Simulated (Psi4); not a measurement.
# CoF3 (SMILES [F][Co]([F])[F]): UHSE06/def2-SVP

Aim: the vertical quintet–triplet gap of CoF3 at UHSE06/def2-SVP, from 2 runs. 

The results are computed with Psi4 1.11.

7 further runs of the same task are left out: 6 that didn't finish, 1 set aside as unsound or not needed.

### Step 1. The structure to begin with

The species is CoF3 (4 atoms), meant as a quintet with charge 0. SMILES: `[F][Co]([F])[F]`. The shape comes from GFN2-xTB, which is rough for such elements, and wasn't checked as a minimum.

Bond lengths: Co1–F2 1.729 Å, Co1–F3 1.729 Å, Co1–F4 1.729 Å. Angles: F2–Co1–F3 120.0°, F2–Co1–F4 120.1°, F3–Co1–F4 119.9°.

### Step 2. Energy and forces at UHSE06/def2-SVP

Input file calc.inp:

```
memory 1600 MB

molecule geom {
  0 5
  Co     0.000380    -0.000530    -0.000070
  F      1.728810    -0.026860     0.013090
  F     -0.840310     1.510340    -0.017190
  F     -0.888880    -1.482950     0.004170
  units angstrom
  symmetry c1
  no_reorient
  no_com
}

set globals {
  reference uks
  puream true
  e_convergence 1e-09
  d_convergence 1e-08
  scf_type pk
  dft_radial_points 99
  dft_spherical_points 590
  maxiter 200
}

e_tot, wfn = gradient("hse06/def2-SVP", return_wfn=True)
oeprop(wfn, "MULLIKEN_CHARGES", "MAYER_INDICES", "DIPOLE")
```

On the command line:

```
psi4 calc.inp calc.out -n 1
```

calc.out:

```text
[...]
  Running in c1 symmetry.
[...]
  Nuclear repulsion =  266.083739037114640
[...]
  Multiplicity = 5
[...]
  Nalpha       = 29
  Nbeta        = 25
[...]
    Number of basis functions: 73
[...]
   @UKS iter   1: -1675.58099194897341    4.21843e+00   4.57811e-02 ADIIS/DIIS
[...]
   @UKS iter  17: -1681.43769635524200   -8.00355e-11   8.99089e-09 DIIS
[...]
   @S^2 Observed:                6.009665076E+00
[...]
  @UKS Final Energy: -1681.43769635524200
   => Energetics <=
    Nuclear Repulsion Energy =            266.0837390371146398
    One-Electron Energy =               -2860.2062720174176320
    Two-Electron Energy =                 981.7295395304845442
    DFT Exchange-Correlation Energy =     -69.0447029054236481
    Empirical Dispersion Energy =           0.0000000000000000
    VV10 Nonlocal Energy =                  0.0000000000000000
    Total Energy =                      -1681.4376963552419966
[...]
  -Total Gradient:
     Atom            X                  Y                   Z
    ------   -----------------  -----------------  -----------------
       1        0.000123030999    -0.000201778125    -0.000002710789
       2        0.003082528427    -0.000079201096     0.000025326836
       3       -0.001564576703     0.002797576378    -0.000030245780
       4       -0.001663146685    -0.002543392647     0.000007818964
[...]
 Multipole Moments:
 ------------------------------------------------------------------------------------
     Multipole            Electronic (a.u.)      Nuclear  (a.u.)        Total (a.u.)
 ------------------------------------------------------------------------------------
 L = 1.  Multiply by 2.5417464519 to convert [e a0] to [Debye]
 Dipole X            :         -0.0116914            0.0129257            0.0012343
 Dipole Y            :          0.0162391           -0.0180280           -0.0017889
 Dipole Z            :          0.0021672           -0.0023811           -0.0002138
 Magnitude           :                                                    0.0021839
[...]
  Mulliken Charges: (a.u.)
   Center  Symbol    Alpha    Beta     Spin     Total
       1    CO    14.42865 11.36085  3.06781  1.21050
       2     F     4.85710  4.54642  0.31068 -0.40352
       3     F     4.85714  4.54633  0.31081 -0.40347
       4     F     4.85711  4.54640  0.31071 -0.40351
   Total alpha = 29.00000, Total beta = 25.00000, Total charge =  0.00000
  Mayer Bond Indices:
  Total Bond Index:
  Irrep: 1 Size: 4 x 4
[...]
```

Wall time 27 s (1 thread of Intel Xeon 6975P-C (Granite Rapids), shared host); peak memory 0.64 GiB.

### Step 3. The triplet: the energy at UHSE06/def2-SVP

Input file calc.py:

```python
import psi4

psi4.set_memory(1600000000)
psi4.set_num_threads(1)
psi4.set_output_file('run.log', False)

mol = psi4.geometry("""
0 3
Co     0.000380    -0.000530    -0.000070
F      1.728810    -0.026860     0.013090
F     -0.840310     1.510340    -0.017190
F     -0.888880    -1.482950     0.004170
units angstrom
symmetry c1
no_reorient
no_com
""")

options = {'reference': 'uks', 'puream': True, 'e_convergence': 1e-09, 'd_convergence': 1e-08, 'scf_type': 'pk', 'dft_radial_points': 99, 'dft_spherical_points': 590, 'maxiter': 200}
psi4.set_options(options)

e, wfn = psi4.energy('hse06/def2-SVP', return_wfn=True)
print('E =', round(e, 9))
for k, v in sorted(psi4.core.scalar_variables().items()):
    print(f'{k:45s} {v:18.10f}')
```

On the command line:

```
python calc.py
```

run.log:

```text
[...]
  Running in c1 symmetry.
[...]
  Nuclear repulsion =  266.083739037114640
[...]
  Multiplicity = 3
[...]
  Nalpha       = 28
  Nbeta        = 26
[...]
    Number of basis functions: 73
[...]
   @UKS iter   1: -1675.38157709373309    4.41784e+00   4.56437e-02 ADIIS/DIIS
[...]
   @UKS iter  45: -1681.39812345330165   -1.77351e-11   6.49688e-09 DIIS
[...]
   @S^2 Observed:                2.651065831E+00
[...]
    Orbital Energies [Eh]
    ---------------------
    Alpha Occupied:
       1A   -278.024476     2A    -33.180528     3A    -28.796667
       4A    -28.793561     5A    -28.775211     6A    -24.778082
       7A    -24.760395     8A    -24.760343     9A     -4.011167
      10A     -2.688416    11A     -2.686222    12A     -2.655731
      13A     -1.166379    14A     -1.154931    15A     -1.151281
      16A     -0.578758    17A     -0.541115    18A     -0.537095
      19A     -0.501121    20A     -0.496566    21A     -0.447776
      22A     -0.439376    23A     -0.438638    24A     -0.415841
      25A     -0.404024    26A     -0.402738    27A     -0.379984
      28A     -0.369101
    Alpha Virtual:
[...]
  @UKS Final Energy: -1681.39812345330165
   => Energetics <=
    Nuclear Repulsion Energy =            266.0837390371146398
    One-Electron Energy =               -2860.9626307911571530
    Two-Electron Energy =                 982.5127622269650374
    DFT Exchange-Correlation Energy =     -69.0319939262243736
    Empirical Dispersion Energy =           0.0000000000000000
    VV10 Nonlocal Energy =                  0.0000000000000000
    Total Energy =                      -1681.3981234533016504
[...]
 Multipole Moments:
 ------------------------------------------------------------------------------------
     Multipole            Electronic (a.u.)      Nuclear  (a.u.)        Total (a.u.)
 ------------------------------------------------------------------------------------
 L = 1.  Multiply by 2.5417464519 to convert [e a0] to [Debye]
 Dipole X            :         -0.0495311            0.0129257           -0.0366053
 Dipole Y            :          0.0844735           -0.0180280            0.0664455
 Dipole Z            :          0.0013929           -0.0023811           -0.0009881
 Magnitude           :                                                    0.0758679
[...]
```

The script printed:

```text
Memory set to   1.490 GiB by Python driver.
  Threads set to 1 by Python driver.
E = -1681.398123453
CURRENT ENERGY                                  -1681.3981234533
CURRENT REFERENCE ENERGY                        -1681.3981234533
DD SOLVATION ENERGY                                 0.0000000000
DFT FUNCTIONAL TOTAL ENERGY                     -1681.3981234533
DFT TOTAL ENERGY                                -1681.3981234533
DFT VV10 ENERGY                                     0.0000000000
DFT XC ENERGY                                     -69.0319939262
GRID ELECTRONS ALPHA                               27.9999986875
GRID ELECTRONS BETA                                25.9999986542
GRID ELECTRONS TOTAL                               53.9999973417
NUCLEAR REPULSION ENERGY                          266.0837390371
ONE-ELECTRON ENERGY                             -2860.9626307912
PCM POLARIZATION ENERGY                             0.0000000000
PE ENERGY                                           0.0000000000
SCF ITERATION ENERGY                            -1681.3981234533
SCF ITERATIONS                                     45.0000000000
SCF TOTAL ENERGY                                -1681.3981234533
TWO-ELECTRON ENERGY                               982.5127622270
XC GRID RADIAL POINTS                              99.0000000000
XC GRID SPHERICAL POINTS                          590.0000000000
XC GRID TOTAL POINTS                           226391.0000000000
```

Wall time 45 s (1 thread of Intel Xeon 6975P-C (Granite Rapids), shared host); peak memory 0.64 GiB.

### Step 4. What came out

At UHSE06/def2-SVP:

| quantity | value |
| --- | --- |
| quintet: total energy | -1681.43770 Eh |
| quintet: dipole moment | 0.01 D |
| quintet: HOMO energy (highest over α and β) | -10.42 eV |
| quintet: LUMO energy (lowest over α and β) | -5.71 eV |
| quintet: ⟨S²⟩ | 6.010 |
| quintet: largest force on an atom | 0.165 eV/Å |
| triplet: total energy | -1681.39812 Eh |
| triplet: dipole moment | 0.19 D |
| triplet: HOMO energy (highest over α and β) | -9.76 eV |
| triplet: LUMO energy (lowest over α and β) | -6.89 eV |
| triplet: ⟨S²⟩ | 2.651 |
| vertical energy of the triplet above the quintet | 1.077 eV |

In words: At this shape the triplet lies 1.08 eV (104 kJ/mol) above the quintet. ⟨S²⟩ (triplet) is 2.65 where a pure triplet has 2.00: the reference is spin-contaminated.
